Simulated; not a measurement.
# FH4SSbSi: single point in a Gaussian basis from a Python script

A script is to give a single point in a Gaussian basis; the system is FH4SSbSi.

All numbers are computed with an electronic-structure code through its Python package. Level of theory: B3LYP/def2-SVP.

### 1 The structure

Bond lengths: F1–Sb2 1.947 Å, Sb2–S3 2.443 Å, S3–Si4 2.241 Å, Sb2–H5 1.777 Å, Si4–H6 1.472 Å, Si4–H7 1.465 Å, Si4–H8 1.452 Å. Angles: F1–Sb2–S3 89.6°, F1–Sb2–H5 92.3°, S3–Sb2–H5 91.3°, Sb2–S3–Si4 91.6°, S3–Si4–H6 105.5°, S3–Si4–H7 107.5°, S3–Si4–H8 109.7°, H6–Si4–H7 110.8°, H6–Si4–H8 111.3°, H7–Si4–H8 111.8°.

No structure file is read: the coordinates are typed or built in the script.

### 2 The script

The input, energy_fh4ssbsi.py:

```python
"""Single point of FH4SSbSi."""

from pathlib import Path
import warnings

import dft as az

GEOMETRY = """
F    -2.90420    1.64300    0.45320
Sb   -0.97990    1.64480    0.15870
S    -0.87960   -0.67720    0.91200
Si    1.20520   -0.90760    0.12310
H    -1.16530    1.12970   -1.53200
H     1.10580   -0.67560   -1.32740
H     1.63260   -2.28090    0.40300
H     2.07760    0.06670    0.75370
"""


def main() -> None:
    warnings.simplefilter("ignore", az.DeckWarning)

    geometry = az.Crystal.molecule()
    for line in GEOMETRY.strip().splitlines():
        symbol, *xyz = line.split()
        geometry = geometry.atom(symbol, [float(v) for v in xyz])

    job = geometry.calculation()
    job = job.basis(gaussian="def2-SVP")
    job = job.functional("b3lyp").orbitals()
    done = job.run(runs_dir="out")
    report = done.report

    print(f"E = {report['free_energy_ev']:.6f} eV = {report['free_energy_ev'] / 27.211386246:.7f} Ha")
    print("converged:", report["converged"], " doubts:", report["published_state_doubts"] or "none")

    state = report["mean_field"]["state"]
    print(f"mean field: {state['energy']['hartree']:.7f} Ha, <S^2> = {abs(state['spin_squared']):.4f}, stability: {state.get('stability', {}).get('kind')}")

    lines = Path(report["orbitals_path"]).read_text().splitlines()
    field_of = lambda key: [line.split("=")[1].strip() for line in lines if line.startswith(key)]
    orbitals = [(27.211386 * float(e), s, float(n)) for e, s, n in zip(field_of("Ene="), field_of("Spin="), field_of("Occup="))]
    homo = max(e for e, _, n in orbitals if n > 0.5)
    lumo = min(e for e, _, n in orbitals if n < 0.5)
    print(f"HOMO {homo:.3f} eV, LUMO {lumo:.3f} eV, gap {lumo - homo:.3f} eV")


if __name__ == "__main__":
    main()
```

### 3 What the engine is handed

The package turns the script's settings into the engine's input:

```yaml
crystal:
  periodic: [false, false, false]
  atoms:
    - { symbol: F, position_ang: [-2.9042, 1.643, 0.4532] }
    - { symbol: Sb, position_ang: [-0.9799, 1.6448, 0.1587] }
    - { symbol: S, position_ang: [-0.8796, -0.6772, 0.912] }
    - { symbol: Si, position_ang: [1.2052, -0.9076, 0.1231] }
    - { symbol: H, position_ang: [-1.1653, 1.1297, -1.532] }
    - { symbol: H, position_ang: [1.1058, -0.6756, -1.3274] }
    - { symbol: H, position_ang: [1.6326, -2.2809, 0.403] }
    - { symbol: H, position_ang: [2.0776, 0.0667, 0.7537] }
basis:
  gaussian:
    orbitals: def2-SVP
hamiltonian:
  xc: b3lyp
output:
  orbitals: {}
```

### 4 Running it

Run with:

```console
python energy_fh4ssbsi.py
```

The log of the run:

```text
E = -28028.770935 eV = -1030.0383333 Ha
converged: True  doubts: none
mean field: -1030.0383333 Ha, <S^2> = 0.0000, stability: minimum
HOMO -6.727 eV, LUMO -2.088 eV, gap 4.639 eV
```

Run time: 3.4 s. Hardware: 1 thread of Arm Neoverse V2, shared host; peak memory 0.26 GiB.

### 5 Size and end state of the run

From the engine's report, whether the script printed it or not:

```
             item         value
SCF cycles in all            18
         orbitals            96
total energy (eV)  -28028.77094
```

### 6 Results

```
    quantity           value
total energy  -28028.7709 eV
```

In words: The run converged in 18 cycles with 96 orbitals. Reading the output:
- The geometry is a force-field or estimated start, not a minimum of this method, and the basis set is short of its limit.
- def2 sets replace the cores of elements past krypton by effective core potentials.
- b3lyp holds the VWN-RPA fit, as in Gaussian; the form of ORCA and Turbomole is b3lyp5.
- Levels such as HOMO and LUMO are orbital energies: with these approximate functionals they aren't the ionisation energy and electron affinity, and their gap isn't the fundamental gap.
